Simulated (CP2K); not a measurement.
# GFN2-xTB run of CaBr (SMILES [Ca][Br])

What is the vertical ionisation energy of CaBr at GFN2-xTB? 

Program for the calculation: CP2K 2026.2.

1 further run of the same task is left out (set aside as unsound or not needed).

## 1. The molecule

The species is CaBr (2 atoms), meant as a doublet with charge 0. As SMILES, `[Ca][Br]`. The shape comes from GFN2-xTB, which is rough for such elements, and wasn't checked as a minimum.

Bond lengths: Ca1–Br2 2.633 Å.

## 2. Energy and forces at GFN2-xTB

The input, molecule.inp:

```
&GLOBAL
   PROJECT_NAME molecule
   RUN_TYPE ENERGY_FORCE
   PRINT_LEVEL MEDIUM
&END GLOBAL
&FORCE_EVAL
   METHOD Quickstep
   &DFT
      MULTIPLICITY 2
      UKS T
      &QS
         METHOD XTB
         EPS_DEFAULT 1.0E-10
         &XTB
            GFN_TYPE TBLITE
            &TBLITE
               METHOD GFN2
            &END TBLITE
            CHECK_ATOMIC_CHARGES F
         &END XTB
      &END QS
      &POISSON
         PERIODIC NONE
         POISSON_SOLVER ANALYTIC
      &END POISSON
      &SCF
         SCF_GUESS ATOMIC
         EPS_SCF 1.0E-06
         MAX_SCF 150
         ADDED_MOS 4
         &DIAGONALIZATION
            ALGORITHM STANDARD
         &END DIAGONALIZATION
         &MIXING
            METHOD DIRECT_P_MIXING
            ALPHA 0.4
         &END MIXING
         &SMEAR ON
            METHOD FERMI_DIRAC
            ELECTRONIC_TEMPERATURE [K] 300
         &END SMEAR
      &END SCF
      &PRINT
         &MOMENTS
            PERIODIC F
            REFERENCE COM
            MAX_MOMENT 1
         &END MOMENTS
         &MO ON
            ENERGIES T
            OCCUPATION_NUMBERS T
            NDIGITS 6
            &EACH
               QS_SCF 0
            &END EACH
            ADD_LAST NUMERIC
         &END MO
         &HIRSHFELD OFF
         &END HIRSHFELD
      &END PRINT
   &END DFT
   &SUBSYS
      &CELL
         ABC 10 10 12.6
         PERIODIC NONE
      &END CELL
      &COORD
         UNIT bohr
         Ca     0.0000000     0.0000000     0.0000000
         Br     0.0000000     0.0000000     4.9751009
      &END COORD
      &TOPOLOGY
         &CENTER_COORDINATES
         &END CENTER_COORDINATES
      &END TOPOLOGY
   &END SUBSYS
   &PRINT
      &FORCES ON
      &END FORCES
   &END PRINT
&END FORCE_EVAL
```

The run is started by

```console
$ OMP_NUM_THREADS=1 cp2k.psmp -i molecule.inp > molecule.out 2>&1
```

The log of the run:

```text
CP2K| version string:                                       CP2K version 2026.2
[...]
 GLOBAL| Method name                                                        CP2K
[...]
 GLOBAL| Run type                                                   ENERGY_FORCE
[...]
                             - Atoms:                                          2
[...]
                             - Spherical basis functions:                     18
[...]
 Number of electrons:                                                          5
[...]
  *** SCF run converged in    25 steps ***
[...]
  Fermi energy:                                                -0.28549947295571
[...]
 TB_DIPOLE| Moment [Debye]          0.00000000       0.00000000      -5.99454730
 TB_DIPOLE| Derivative [a.u.]       0.00000000       0.00000000       0.00000000
[...]
 ENERGY| Total FORCE_EVAL ( QS ) energy [hartree]             -4.590164634823911
 FORCES| Atomic forces [hartree/bohr]
 FORCES|   Atom     x               y               z               |f|
 FORCES|      1  3.35257484E-17  1.79648414E-17  3.08348345E-04   3.08348345E-04
 FORCES|      2 -3.35257484E-17 -1.79648414E-17 -3.08348345E-04   3.08348345E-04
 FORCES| Sum     0.00000000E+00  0.00000000E+00  0.00000000E+00
 FORCES| Total atomic force                                       0.00000000E+00
[...]
```

Wall time 1.1 s (1 thread of Intel Xeon 6975P-C (Granite Rapids), shared host); peak memory 0.19 GiB.

## 3. The singlet cation

The input, calc.inp:

```
&GLOBAL
 PROJECT calc
 RUN_TYPE ENERGY_FORCE
 PRINT_LEVEL MEDIUM
&END

&FORCE_EVAL
 METHOD Quickstep
 &DFT
  CHARGE 1
  MULTIPLICITY 1
  &QS
   METHOD XTB
   EPS_DEFAULT 1.0E-10
   &XTB
    GFN_TYPE TBLITE
    &TBLITE
     METHOD GFN2
    &END
    CHECK_ATOMIC_CHARGES F
   &END
  &END
  &POISSON
   PERIODIC NONE
   POISSON_SOLVER ANALYTIC
  &END
  ! SCF settings
  &SCF
   SCF_GUESS ATOMIC
   EPS_SCF 1.0E-06
   MAX_SCF 150
   ADDED_MOS 8
   &DIAGONALIZATION
    ALGORITHM STANDARD
   &END
   &MIXING
    METHOD DIRECT_P_MIXING
    ALPHA 0.4
   &END
  &END
  ! extra output
  &PRINT
   &MOMENTS
    PERIODIC F
    REFERENCE COM
    MAX_MOMENT 1
   &END
   &MO ON
    ENERGIES T
    OCCUPATION_NUMBERS T
    NDIGITS 6
    &EACH
     QS_SCF 0
    &END
    ADD_LAST NUMERIC
   &END
   &HIRSHFELD OFF
   &END
  &END
 &END
 &SUBSYS
  &CELL
   ABC [angstrom] 10 10 12.6
   PERIODIC NONE
  &END
  &COORD
   UNIT bohr
   Ca     0.0000000     0.0000000     0.0000000
   Br     0.0000000     0.0000000     4.9751009
  &END
  &TOPOLOGY
   &CENTER_COORDINATES
   &END
  &END
 &END
 &PRINT
  &FORCES ON
  &END
 &END
&END
```

The run is started by

```console
$ OMP_NUM_THREADS=1 cp2k.psmp -i calc.inp -o calc.out
```

The log of the run:

```text
CP2K| version string:                                       CP2K version 2026.2
[...]
 GLOBAL| Method name                                                        CP2K
[...]
 GLOBAL| Run type                                                   ENERGY_FORCE
[...]
                             - Atoms:                                          2
[...]
                             - Spherical basis functions:                     18
[...]
 Number of electrons:                                                          8
[...]
  *** SCF run converged in    37 steps ***
[...]
  Fermi energy:                                                -0.62713630505993
[...]
 TB_DIPOLE| Moment [Debye]          0.00000000       0.00000000      -5.65205765
 TB_DIPOLE| Derivative [a.u.]       0.00000000       0.00000000       0.00000000
[...]
 ENERGY| Total FORCE_EVAL ( QS ) energy [hartree]             -4.146473876892339
 FORCES| Atomic forces [hartree/bohr]
 FORCES|   Atom     x               y               z               |f|
 FORCES|      1 -9.05208449E-17  2.18946696E-16  2.12853449E-02   2.12853449E-02
 FORCES|      2  9.05208449E-17 -2.18946696E-16 -2.12853449E-02   2.12853449E-02
 FORCES| Sum     0.00000000E+00  0.00000000E+00  0.00000000E+00
 FORCES| Total atomic force                                       0.00000000E+00
[...]
```

It took 1.1 s on 1 thread of Intel Xeon 6975P-C (Granite Rapids), shared host; peak memory 0.19 GiB.

## 4. Outcome

At GFN2-xTB:

```
                                               quantity        value
                             doublet CaBr: total energy  -4.59016 Eh
doublet CaBr: dipole moment (from atomic charges alone)       5.99 D
       doublet CaBr: HOMO energy (highest over α and β)     -7.99 eV
        doublet CaBr: LUMO energy (lowest over α and β)     -7.54 eV
                 doublet CaBr: largest force on an atom   0.016 eV/Å
                           singlet cation: total energy  -4.14647 Eh
                            singlet cation: HOMO energy    -17.87 eV
                            singlet cation: LUMO energy    -16.28 eV
                          singlet cation: HOMO–LUMO gap      1.59 eV
               singlet cation: largest force on an atom   1.095 eV/Å
     vertical ionisation energy (to the singlet cation)    12.073 eV
```

The vertical ionisation energy comes to 12.07 eV (1165 kJ/mol). Only the singlet of the ionised species was computed; a triplet could lie lower. No empirical shift is applied, and without it xTB methods put this difference several eV too high. The dipole (doublet CaBr) comes from point charges on the atoms alone, without atomic dipoles, so it is partial.
